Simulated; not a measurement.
# TlOs3: one candidate structure

Aim: relax TlOs3 from this start, Cu3Au (L1_2) type (Pm-3m, No. 221), and see where it ends.

Computed with an electronic-structure code (DFT PBE, scalar-relativistic, plane waves, PAW, unless a step's input says otherwise).

## (1) The structure to begin with

It takes space group Pm-3m (No. 221, cubic). The conventional cell has a = 4.071 Å, b = 4.071 Å, c = 4.071 Å, α = 90.00°, β = 90.00°, γ = 90.00°. Tl (site symmetry m-3m) has 12 Os at 2.88 Å as nearest neighbours. Os (site symmetry 4/mmm) is surrounded by 4 Tl at 2.88 Å and 8 Os at 2.88 Å.

Coordinates:

```cif
data_structure
_symmetry_space_group_name_H-M 'P 1'
_symmetry_Int_Tables_number 1
_cell_length_a 4.0709
_cell_length_b 4.0709
_cell_length_c 4.0709
_cell_angle_alpha 90.000
_cell_angle_beta 90.000
_cell_angle_gamma 90.000
_cell_volume 67.46
loop_
_atom_site_label
_atom_site_type_symbol
_atom_site_fract_x
_atom_site_fract_y
_atom_site_fract_z
_atom_site_occupancy
Tl1 Tl 0.00000 0.00000 0.00000 1
Os1 Os 0.00000 0.50000 0.50000 1
Os2 Os 0.50000 0.00000 0.50000 1
Os3 Os 0.50000 0.50000 0.00000 1
```

## (2) A first look at the start

input.yaml reads:

```yaml
crystal:
  lattice:
    - [4.0708928315, 0.0, 0.0]
    - [0.0, 4.0708928315, 0.0]
    - [0.0, 0.0, 4.0708928315]
  atoms:
    - { symbol: Tl, position: [0.0, 0.0, 0.0] }
    - { symbol: Os, position: [0.0, 0.5, 0.5] }
    - { symbol: Os, position: [0.5, 0.0, 0.5] }
    - { symbol: Os, position: [0.5, 0.5, 0.0] }
basis:
  ecutwfc: 420
kpoints:
  mp_grid: { grid: [4, 4, 4] }
hamiltonian:
  xc: pbe
scf:
  occupations: { method: gaussian, width: 0.1 }
  lower_state_search: "off"
output:
  forces: true
  stress: true
  eigenvalues: true
```

Started as:

```sh
$ dft run input.yaml --threads 1 --pin off --max-ram 2560MiB --backend cpu --events-out ev --progress --plain --runs-dir out
```

What it wrote, shortened:

```text
Warning: RAYON_NUM_THREADS=1 ignored (pool sized by the plan → 1); use --threads N
[...]
Pseudopotentials: kind: paw
Pseudopotential: Tl, paw, valence charge 13, recommended cutoff 420 eV (normal), Tl.paw
Pseudopotential: Os, paw, valence charge 16, recommended cutoff 420 eV (normal), Os.paw
Functional definition: PBE
[...]
Crystal: 4 atoms, lattice volume = 67.464 Å³
Basis set: ecut = 420 eV, 1357 PW (Γ), exchange–correlation on 60×60×60 points (8 copies of the dense FFT grid, shifted against one another)
Bands: 37, of which v1, the nominal top of the filled ones, is band 31 counted from 1 (30 counted from 0)
Symmetry: 48 space group operations
Space group: Pm-3m (ITA 221), of the structure as read, at distance tolerance 4.1e-5 Å
k-points: 10 of 64
[...]
SCF iter   1: F=—  HF=-45592.877371 eV  |F-HF|=—  |Δ(HF+E_count)|=         —  Δρ=8.05e-3  dr2=3.37e-2  ethr=1.77e-3  ⟨swp⟩=5.3  Hψ=1290  notcnv=0
[...]
SCF iter   6: F=-45592.873646 eV  HF=-45592.873646 eV  |F-HF|=7.41e-9  |Δ(HF+E_count)|=   1.13e-7  Δρ=8.76e-6  dr2=3.44e-8  ethr=1.64e-10  ⟨swp⟩=6.7  Hψ=1425  notcnv=0
[...]
SCF converged after 6 iterations
Free energy (F): -45592.873646 eV
[...]
E sigma→0 (E₀):  -45592.850054 eV
Entropy (-TS):   -0.047186 eV (-11.796 meV/atom)
Fermi energy:    20.343095 eV
[...]
--- Forces (eV/Å), atoms counted from 1 ---
  atom   1  Tl    -0.00000000     0.00000000     0.00000000
  atom   2  Os     0.00000000    -0.00000000     0.00000000
  atom   3  Os     0.00000000    -0.00000000     0.00000000
  atom   4  Os    -0.00000000     0.00000000    -0.00000000
[...]
--- Stress (GPa, compression-positive) ---
       -8.875928       0.000000       0.000000
        0.000000      -8.875928      -0.000000
        0.000000      -0.000000      -8.875928
  P = ⅓ Tr σ = -8.8759 GPa (-88.759 kbar)
--- Band table (eV; the first three rows and the last of 10) ---
[...]
```

Run time: 1.1 s. Hardware: 1 thread of AMD EPYC 7B13 (Zen 3), shared host; peak memory 0.37 GiB.

The probe gives pressure -8.9 GPa, largest force 0.00 eV/Å, gap on this mesh none (metal). Stress or forces are large, so a loose relaxation on a coarse mesh comes first.

## (3) Rough relaxation on the coarse mesh

Edit input.yaml of step 2 so:

```diff
@@ -23 +23,6 @@
   eigenvalues: true
+relax:
+  adjacent_minimum: "off"
+  f_tol: 0.04
+  max_steps: 70
+  cell: { stress_tol: 0.4 }
```

Started as:

```sh
$ dft run input.yaml --threads 1 --pin off --max-ram 2560MiB --backend cpu --events-out ev --progress --plain --runs-dir out
```

What it wrote:

```text
Warning: RAYON_NUM_THREADS=1 ignored (pool sized by the plan → 1); use --threads N
Engine: dft, x86_64-unknown-linux-gnu
[... 4 set-up lines as earlier in the session ...]
  parameter kappa = 0.804
  parameter beta = 0.06672455060314922
  exchange = pbe_x(kappa = kappa, mu = beta*pi^2/3)
  correlation = pbe_c(beta = beta)
Crystal: 4 atoms, lattice volume = 67.464 Å³
Basis set: ecut = 420 eV, 1357 PW (Γ), exchange–correlation on 60×60×60 points (8 copies of the dense FFT grid, shifted against one another)
Bands: 37, of which v1, the nominal top of the filled ones, is band 31 counted from 1 (30 counted from 0)
[... 2 set-up lines as earlier in the session ...]
k-points: 10 of 64
Non-local potential: Tl, projectors of the file, l = 0: 2, l = 1: 2, l = 2: 2, l = 3: 1
Non-local potential: Os, projectors of the file, l = 0: 3, l = 1: 2, l = 2: 2, l = 3: 1
PAW form: soft (Blöchl's): semilocal exchange-correlation on the pseudo side does not see the compensation charge
PAW one-centre angular grid: Tl, 590 points (default); XC on 64 Gauss nodes
PAW one-centre angular grid: Os, 590 points (default); XC on 64 Gauss nodes
Initial density: superposition of atomic densities (neutral atoms: chi_scale 0, normalization atom), corrected by the library's trained network
Initial wavefunctions: pseudopotential atomic-orbital guess
Functional: x = pbe(κ = 0.804, μ = 0.2195149727645171), c = pbe(β = 0.06672455060314922)
SCF iter   1: F=—  HF=-45592.877371 eV  |F-HF|=—  |Δ(HF+E_count)|=         —  Δρ=8.05e-3  dr2=3.37e-2  ethr=1.77e-3  ⟨swp⟩=5.3  Hψ=1290  notcnv=0
preconditioner: auto → Kerker (q_TF=auto, 2.683 Å⁻¹)  [metal: Δε(μ)=0.012 eV  Ē_g=7.763 eV  σ=0.100 eV  W_gap=0.07  n_scr=26 (ndim 8)  ℏωp=27.5 eV  f_vac=0.000  D(μ)=9.40/eV (n_scr^D=146)]
SCF iter   2: F=—  HF=-45592.875683 eV  |F-HF|=—  |Δ(HF+E_count)|=   1.69e-3  Δρ=3.94e-3  dr2=1.10e-2  ethr=5.52e-5  ⟨swp⟩=1.0  Hψ=450  notcnv=0
SCF iter   3: F=—  HF=-45592.873838 eV  |F-HF|=—  |Δ(HF+E_count)|=   1.85e-3  Δρ=6.29e-4  dr2=6.72e-4  ethr=1.80e-5  ⟨swp⟩=2.0  Hψ=476  notcnv=0
SCF iter   4: F=—  HF=-45592.873661 eV  |F-HF|=—  |Δ(HF+E_count)|=   1.77e-4  Δρ=2.62e-4  dr2=4.83e-5  ethr=1.10e-6  ⟨swp⟩=2.0  Hψ=480  notcnv=0
SCF iter   5: F=—  HF=-45592.873646 eV  |F-HF|=—  |Δ(HF+E_count)|=   1.47e-5  Δρ=4.11e-5  dr2=1.23e-6  ethr=7.92e-8  ⟨swp⟩=2.1  Hψ=492  notcnv=0
SCF iter   6: F=-45592.873646 eV  HF=-45592.873646 eV  |F-HF|=7.41e-9  |Δ(HF+E_count)|=   1.13e-7  Δρ=8.76e-6  dr2=3.44e-8  ethr=1.64e-10  ⟨swp⟩=6.7  Hψ=1425  notcnv=0
SCF 1 converged in 6 iterations: F = -45592.873646 eV  dr2 = 3.44e-8
relax step   1: F+E_penalty+E_count = -45592.87364648 eV  Δ(F+E_penalty+E_count) = +0.000e0 eV  max|allowed force component| = 3.671e-29 eV/Å  Δτ_max = 0.0000 Å  P = -8.876 GPa  Ω = 67.464 Å³  (6 SCF iters, dr2 threshold 1.00e-7 eV, accepted)
Crystal: 4 atoms, lattice volume = 58.266 Å³
Basis set: ecut = 420 eV, 1141 PW (Γ), exchange–correlation on 60×60×60 points (8 copies of the dense FFT grid, shifted against one another)
Initial density: handed on by an earlier stage of this run
Initial wavefunctions: those handed on with the density
iter 1 solved again at ethr=8.54e-5 eV; its pass at ethr=3.10e-3 eV (dr2=5.21e-2 eV) is discarded
SCF iter   1: F=—  HF=-45592.306556 eV  |F-HF|=—  |Δ(HF+E_count)|=         —  Δρ=6.56e-3  dr2=5.15e-2  ethr=8.54e-5  ⟨swp⟩=1.0  Hψ=1875  notcnv=0
preconditioner: auto → Kerker (q_TF=auto, 2.749 Å⁻¹)  [metal: Δε(μ)=0.041 eV  Ē_g=8.779 eV  σ=0.100 eV  W_gap=0.23  n_scr=18 (ndim 8)  ℏωp=29.6 eV  f_vac=0.000  D(μ)=7.68/eV (n_scr^D=122)]
SCF iter   2: F=—  HF=-45592.298955 eV  |F-HF|=—  |Δ(HF+E_count)|=   7.60e-3  Δρ=4.20e-3  dr2=2.25e-2  ethr=8.45e-5  ⟨swp⟩=1.0  Hψ=370  notcnv=0
SCF iter   3: F=—  HF=-45592.291793 eV  |F-HF|=—  |Δ(HF+E_count)|=   7.16e-3  Δρ=9.52e-4  dr2=7.31e-4  ethr=3.69e-5  ⟨swp⟩=2.0  Hψ=509  notcnv=0
SCF iter   4: F=—  HF=-45592.291582 eV  |F-HF|=—  |Δ(HF+E_count)|=   2.12e-4  Δρ=1.62e-4  dr2=1.52e-5  ethr=1.20e-6  ⟨swp⟩=2.0  Hψ=505  notcnv=0
SCF iter   5: F=—  HF=-45592.291566 eV  |F-HF|=—  |Δ(HF+E_count)|=   1.57e-5  Δρ=4.73e-5  dr2=1.13e-6  ethr=2.50e-8  ⟨swp⟩=2.0  Hψ=533  notcnv=0
SCF iter   6: F=-45592.291566 eV  HF=-45592.291566 eV  |F-HF|=3.02e-8  |Δ(HF+E_count)|=   1.12e-7  Δρ=1.01e-5  dr2=6.92e-8  ethr=6.56e-10  ⟨swp⟩=5.1  Hψ=1348  notcnv=0
SCF 2 converged in 6 iterations: F = -45592.291566 eV  dr2 = 6.92e-8
relax step   2: F+E_penalty+E_count = -45592.29156592 eV  Δ(F+E_penalty+E_count) = +5.821e-1 eV  max|allowed force component| = 3.116e-29 eV/Å  Δτ_max = 0.0000 Å  P = +35.461 GPa  Ω = 58.266 Å³  energy of the carried Pulay correction = +4.770e-3 eV  (6 SCF iters, dr2 threshold 4.00e-7 eV, rejected (line search))
Crystal: 4 atoms, lattice volume = 65.398 Å³
Basis set: ecut = 420 eV, 1309 PW (Γ), exchange–correlation on 60×60×60 points (8 copies of the dense FFT grid, shifted against one another)
iter 1 solved again at ethr=7.88e-5 eV; its pass at ethr=3.10e-3 eV (dr2=4.81e-2 eV) is discarded
SCF iter   1: F=—  HF=-45592.958869 eV  |F-HF|=—  |Δ(HF+E_count)|=         —  Δρ=5.67e-3  dr2=4.76e-2  ethr=7.88e-5  ⟨swp⟩=1.0  Hψ=1601  notcnv=0
preconditioner: auto → Kerker (q_TF=auto, 2.697 Å⁻¹)  [metal: Δε(μ)=0.035 eV  Ē_g=8.023 eV  σ=0.100 eV  W_gap=0.20  n_scr=18 (ndim 8)  ℏωp=27.9 eV  f_vac=0.000  D(μ)=9.24/eV (n_scr^D=146)]
SCF iter   2: F=—  HF=-45592.951931 eV  |F-HF|=—  |Δ(HF+E_count)|=   6.94e-3  Δρ=3.60e-3  dr2=2.09e-2  ethr=7.80e-5  ⟨swp⟩=1.0  Hψ=370  notcnv=0
SCF iter   3: F=—  HF=-45592.945628 eV  |F-HF|=—  |Δ(HF+E_count)|=   6.30e-3  Δρ=8.93e-4  dr2=6.54e-4  ethr=3.43e-5  ⟨swp⟩=2.1  Hψ=514  notcnv=0
SCF iter   4: F=—  HF=-45592.945448 eV  |F-HF|=—  |Δ(HF+E_count)|=   1.81e-4  Δρ=1.55e-4  dr2=2.18e-5  ethr=1.07e-6  ⟨swp⟩=2.3  Hψ=557  notcnv=0
SCF iter   5: F=—  HF=-45592.945446 eV  |F-HF|=—  |Δ(HF+E_count)|=   1.36e-6  Δρ=5.29e-5  dr2=1.42e-6  ethr=3.58e-8  ⟨swp⟩=2.0  Hψ=479  notcnv=0
SCF iter   6: F=—  HF=-45592.945438 eV  |F-HF|=—  |Δ(HF+E_count)|=   8.67e-6  Δρ=1.24e-5  dr2=1.24e-7  ethr=2.33e-9  ⟨swp⟩=2.0  Hψ=474  notcnv=0
SCF iter   7: F=—  HF=-45592.945438 eV  |F-HF|=—  |Δ(HF+E_count)|=   2.14e-8  Δρ=2.75e-6  dr2=3.51e-9  ethr=2.03e-10  ⟨swp⟩=2.0  Hψ=475  notcnv=0
SCF iter   8: F=-45592.945438 eV  HF=-45592.945438 eV  |F-HF|=2.18e-11  |Δ(HF+E_count)|=  5.09e-11  Δρ=4.59e-7  dr2=8.57e-11  ethr=4.20e-12  ⟨swp⟩=4.0  Hψ=1091  notcnv=0
SCF 3 converged in 8 iterations: F = -45592.945438 eV  dr2 = 8.57e-11
relax step   3: F+E_penalty+E_count = -45592.94543767 eV  Δ(F+E_penalty+E_count) = -7.179e-2 eV  max|allowed force component| = 1.903e-29 eV/Å  Δτ_max = 0.0000 Å  P = -1.881 GPa  Ω = 65.398 Å³  energy of the carried Pulay correction = +1.014e-3 eV  (8 SCF iters, accepted)
Crystal: 4 atoms, lattice volume = 64.914 Å³
iter 1 solved again at ethr=2.25e-7 eV; its pass at ethr=3.10e-3 eV (dr2=1.37e-4 eV) is discarded
SCF iter   1: F=—  HF=-45592.948649 eV  |F-HF|=—  |Δ(HF+E_count)|=         —  Δρ=2.95e-4  dr2=1.14e-4  ethr=2.25e-7  ⟨swp⟩=2.0  Hψ=1557  notcnv=0
preconditioner: auto → Kerker (q_TF=auto, 2.700 Å⁻¹)  [metal: Δε(μ)=0.043 eV  Ē_g=8.004 eV  σ=0.100 eV  W_gap=0.23  n_scr=18 (ndim 8)  ℏωp=28.0 eV  f_vac=0.000  D(μ)=9.29/eV (n_scr^D=146)]
SCF iter   2: F=—  HF=-45592.948621 eV  |F-HF|=—  |Δ(HF+E_count)|=   2.85e-5  Δρ=1.92e-4  dr2=5.11e-5  ethr=1.87e-7  ⟨swp⟩=1.0  Hψ=370  notcnv=0
SCF iter   3: F=—  HF=-45592.948605 eV  |F-HF|=—  |Δ(HF+E_count)|=   1.61e-5  Δρ=4.06e-5  dr2=1.81e-6  ethr=8.38e-8  ⟨swp⟩=2.1  Hψ=496  notcnv=0
iter 4 did not close the SCF: its close was put off for the readings that it lacked (scf_convergence_deferred on its scf_iter line)
SCF iter   4: F=-45592.948604 eV  HF=-45592.948604 eV  |F-HF|=1.85e-8  |Δ(HF+E_count)|=   5.92e-7  Δρ=8.29e-6  dr2=4.08e-8  ethr=2.96e-9  ⟨swp⟩=2.0  Hψ=503  notcnv=0
iter 5 did not close the SCF: its close was put off for the readings that it lacked (scf_convergence_deferred on its scf_iter line)
SCF iter   5: F=-45592.948604 eV  HF=-45592.948604 eV  |F-HF|=9.53e-10  |Δ(HF+E_count)|=   6.85e-9  Δρ=2.45e-6  dr2=3.30e-9  ethr=6.70e-11  ⟨swp⟩=2.2  Hψ=535  notcnv=0
SCF iter   6: F=-45592.948604 eV  HF=-45592.948604 eV  |F-HF|=1.89e-10  |Δ(HF+E_count)|=  2.98e-10  Δρ=6.23e-7  dr2=3.22e-10  ethr=5.40e-12  ⟨swp⟩=1.0  Hψ=954  notcnv=0
SCF 4 converged in 6 iterations: F = -45592.948604 eV  dr2 = 3.22e-10
relax step   4: F+E_penalty+E_count = -45592.94860412 eV  Δ(F+E_penalty+E_count) = -3.166e-3 eV  max|allowed force component| = 1.535e-29 eV/Å  Δτ_max = 0.0000 Å  P = -0.044 GPa  Ω = 64.914 Å³  energy of the carried Pulay correction = +1.255e-3 eV  (6 SCF iters, dr2 threshold 4.00e-7 eV, accepted)
Basis set: ecut = 420 eV, 1309 PW (Γ), exchange–correlation on 54×54×54 points (8 copies of the dense FFT grid, shifted against one another)
Initial wavefunctions: pseudopotential atomic-orbital guess (no wavefunctions were taken with the density)
iter 1 solved again at ethr=6.75e-8 eV; its pass at ethr=3.10e-3 eV (dr2=4.12e-5 eV) is discarded
SCF iter   1: F=—  HF=-45592.947110 eV  |F-HF|=—  |Δ(HF+E_count)|=         —  Δρ=1.10e-4  dr2=1.20e-6  ethr=6.75e-8  ⟨swp⟩=3.0  Hψ=2172  notcnv=0
preconditioner: auto → Kerker (q_TF=auto, 2.700 Å⁻¹)  [metal: Δε(μ)=0.041 eV  Ē_g=8.007 eV  σ=0.100 eV  W_gap=0.23  n_scr=18 (ndim 8)  ℏωp=28.0 eV  f_vac=0.000  D(μ)=9.29/eV (n_scr^D=146)]
SCF iter   2: F=—  HF=-45592.947139 eV  |F-HF|=—  |Δ(HF+E_count)|=   2.87e-5  Δρ=5.81e-5  dr2=3.21e-7  ethr=1.97e-9  ⟨swp⟩=2.6  Hψ=585  notcnv=0
SCF iter   3: F=—  HF=-45592.947139 eV  |F-HF|=—  |Δ(HF+E_count)|=   1.63e-7  Δρ=4.11e-6  dr2=5.39e-9  ethr=5.26e-10  ⟨swp⟩=2.0  Hψ=550  notcnv=0
iter 4 did not close the SCF: its close was put off for the readings that it lacked (scf_convergence_deferred on its scf_iter line)
SCF iter   4: F=-45592.947139 eV  HF=-45592.947139 eV  |F-HF|=1.75e-10  |Δ(HF+E_count)|=  4.95e-10  Δρ=5.85e-7  dr2=2.56e-10  ethr=8.84e-12  ⟨swp⟩=2.0  Hψ=504  notcnv=0
iter 5 did not close the SCF: its close was put off for the readings that it lacked (scf_convergence_deferred on its scf_iter line)
SCF iter   5: F=-45592.947139 eV  HF=-45592.947139 eV  |F-HF|=3.64e-11  |Δ(HF+E_count)|=  2.91e-11  Δρ=2.05e-7  dr2=2.92e-11  ethr=1.00e-12  ⟨swp⟩=1.9  Hψ=456  notcnv=0
SCF iter   6: F=-45592.947139 eV  HF=-45592.947139 eV  |F-HF|=2.91e-11  |Δ(HF+E_count)|=  1.46e-11  Δρ=5.89e-8  dr2=2.48e-12  ethr=1.00e-12  ⟨swp⟩=1.5  Hψ=790  notcnv=0
SCF 5 converged in 6 iterations: F = -45592.947139 eV  dr2 = 2.48e-12
relax step   5: F+E_penalty+E_count = -45592.94713888 eV  Δ(F+E_penalty+E_count) = +1.465e-3 eV  max|allowed force component| = 4.010e-30 eV/Å  Δτ_max = 0.0000 Å  P = -0.027 GPa  Ω = 64.914 Å³  stress off target by 2.74e-2 GPa  SCF on the basis re-selected at this cell (its energy is not comparable with the rows above)  (6 SCF iters)
basis re-selected at this cell: Δ(F+E_penalty+E_count) = +1.465e-3 eV, ΔP = +0.017 GPa vs the last step (what re-selecting the basis moved, of the pressure what is left beyond the Pulay correction that the steps carried, after the strain that the cell walked since its last selection, with what the two solves' SCF thresholds leave and, on support functions, any second-order correction that the steps lacked; it is no measure of the basis error at this ecutwfc). The dense FFT grid was sized anew with the basis: this SCF ran on 27×27×27 points, the steps before it on 30×30×30, so part of this shift can come from that change (see relax.cell in the input reference). This SCF's stress stands 2.74e-2 GPa from its target on what of the cell is left free (relax.cell.stress_tol is 4.00e-1 GPa) and its largest allowed force component is 4.01e-30 eV/Å (relax.f_tol is 4.00e-2 eV/Å): within both
SCF converged after 6 iterations
Free energy (F): -45592.947139 eV
Harris-Foulkes:  -45592.947139 eV  (|F-HF|=2.91e-11)
Internal energy: -45592.900673 eV  (E = F + TS)
E sigma→0 (E₀):  -45592.923906 eV
Entropy (-TS):   -0.046466 eV (-11.617 meV/atom)
Fermi energy:    21.360432 eV
--- Per-component energies (eV) ---
  E_band       = -235.179526
  E_kinetic    = 2031.182540
  E_local      = -3390.531632  (includes V_loc(G=0)·N_el)
  E_nonlocal   = 310.228646
  E_hartree    = 1358.467044
  E_xc         = -1027.607582
  E_vxc        = -990.696670  (∫ρ·V_xc dr)
  E_paw        = -37206.648543  (= ΣΔE_a)
  E_vpaw       = -912.296383  (= ΣTr[D̂ρ^β])
  E_aug_tail   = -0.000109  (compensation charges beyond the density's cutoff)
  E_ewald      = -7667.991036
  E_smearing   = -0.046466  (= −TS)
  E_closure    = -0.000000  (closes the sum)
  Σ components = -45592.947139   (vs F -45592.947139, Δ=0.00e0)
--- Forces (eV/Å), atoms counted from 1 ---
  atom   1  Tl    -0.00000000     0.00000000    -0.00000000
  atom   2  Os    -0.00000000     0.00000000     0.00000000
  atom   3  Os     0.00000000    -0.00000000     0.00000000
  atom   4  Os     0.00000000     0.00000000     0.00000000
  max |Σ_I F_I| component: 7.10e-30 eV/Å
--- Stress (GPa, compression-positive) ---
       -0.027359       0.000000      -0.000000
        0.000000      -0.027359      -0.000000
       -0.000000      -0.000000      -0.027359
  P = ⅓ Tr σ = -0.0274 GPa (-0.274 kbar)
--- Band table (eV; the first three rows and the last of 10) ---
  k-point 0: bands = ["-64.5434", "-64.4922", "-64.4922", "-24.1908", "-24.1908", "-24.1908", "-23.9203", "-23.9203", "-23.9203", "-23.7488", "-23.7488", "-23.7488", "9.1961", "9.1961", "9.3677", "9.3677", "9.3677", "10.0706", "14.8376", "17.0921", "17.0921", "17.0921", "17.4314", "17.4314", "20.9864", "20.9864", "20.9864", "21.6861", "21.6861", "21.6861", "22.3078", "22.3078", "23.3662", "24.0207", "24.0207", "24.0207", "26.3335"]
  k-point 1: bands = ["-64.5369", "-64.4987", "-64.4922", "-24.1562", "-24.1562", "-24.1315", "-23.9325", "-23.9325", "-23.9236", "-23.8178", "-23.7732", "-23.7732", "9.2940", "9.3531", "9.3940", "9.4599", "9.4599", "10.8414", "15.2190", "16.5108", "17.1210", "17.2772", "17.2772", "17.9721", "19.5155", "19.5155", "19.9315", "20.7168", "21.5316", "21.7397", "21.7397", "22.0382", "22.5983", "24.0235", "25.3043", "25.3043", "25.8477"]
  k-point 2: bands = ["-64.5263", "-64.5093", "-64.4922", "-24.1100", "-24.1100", "-23.9997", "-23.9592", "-23.9562", "-23.9562", "-23.9268", "-23.7975", "-23.7975", "9.3926", "9.4206", "9.5057", "9.5571", "9.5571", "12.5042", "13.8184", "16.4522", "17.1533", "17.3351", "17.3351", "19.0211", "19.2588", "19.2588", "19.3443", "20.2825", "20.4582", "20.6739", "20.6739", "20.6773", "22.3796", "24.0263", "24.9531", "27.9634", "27.9634"]
  k-point 9: bands = ["-64.5091", "-64.5091", "-64.5091", "-24.3293", "-24.1504", "-24.1504", "-24.1504", "-23.7679", "-23.7679", "-23.7679", "-23.7670", "-23.7670", "9.2279", "9.2279", "9.2279", "9.6989", "9.6989", "12.5666", "16.3285", "16.3285", "16.3285", "18.8360", "18.8360", "18.8360", "19.3043", "19.3043", "19.3043", "20.8102", "20.8102", "20.8102", "21.1658", "21.5468", "21.5468", "23.4452", "23.4452", "23.4452", "24.5861"]
--- Relaxed structure (4 steps of the walk, 3 accepted, 1 SCFs on fresh bases) ---
  F+E_penalty+E_count = -45592.94713888 eV   max|allowed force component| = 4.010e-30 eV/Å   (the final SCF, on the basis selected at the relaxed cell)
  cell:  # Å, volume = 64.9142 Å³
    - [4.018955217904426, -2.046300565911438e-34, 3.209883240645393e-35]
    - [-7.623472696532808e-35, 4.018955217904426, -6.419766481290786e-35]
    - [3.209883240645393e-35, -6.419766481290786e-35, 4.018955217904426]
  atoms:
    - { symbol: Tl, position: [-3.9554369900163354e-47, 1.3446244725267996e-48, -4.48208157508933e-49] }
    - { symbol: Os, position: [-1.9043448559406894e-48, 0.5, 0.5] }
    - { symbol: Os, position: [0.5, 4.9365964195402854e-48, 0.5] }
    - { symbol: Os, position: [0.5, 0.5, 3.138493960825761e-48] }
```

It took 5.8 s on 1 thread of AMD EPYC 7B13 (Zen 3), shared host; peak memory 0.39 GiB.

The steps of the relaxation:

| step | E - E(step 1) (eV/cell) | largest force component (eV/Å) | pressure (GPa) | volume (Å³) |
| --- | --- | --- | --- | --- |
| 1 | 0.0000 | 0.0000 | -8.88 | 67.46 |
| 2 | 0.5821 | 0.0000 | 35.46 | 58.27 |
| 3 | -0.0718 | 0.0000 | -1.88 | 65.40 |
| 4 | -0.0750 | 0.0000 | -0.04 | 64.91 |
| 5 | -0.0735 | 0.0000 | -0.03 | 64.91 |

Step 1 is the start. Step 5 repeats the geometry before it on a plane-wave basis chosen anew for that cell, so its energy need not be comparable with the rows above. Step 2 was tried and not accepted.

|  | before | after | change |
| --- | --- | --- | --- |
| a (Å) | 4.071 | 4.019 | -1.3 % |
| b (Å) | 4.071 | 4.019 | -1.3 % |
| c (Å) | 4.071 | 4.019 | -1.3 % |
| volume (Å³/atom) | 16.87 | 16.23 | -3.8 % |
| shortest distance (Å) | 2.879 | 2.842 | -1.3 % |
| space group (0.01 Å) | Pm-3m | Pm-3m | same |

Forces and stress were held to the start's 48 operations: a distortion of lower symmetry was not tested.

[end of part 1 of 2]
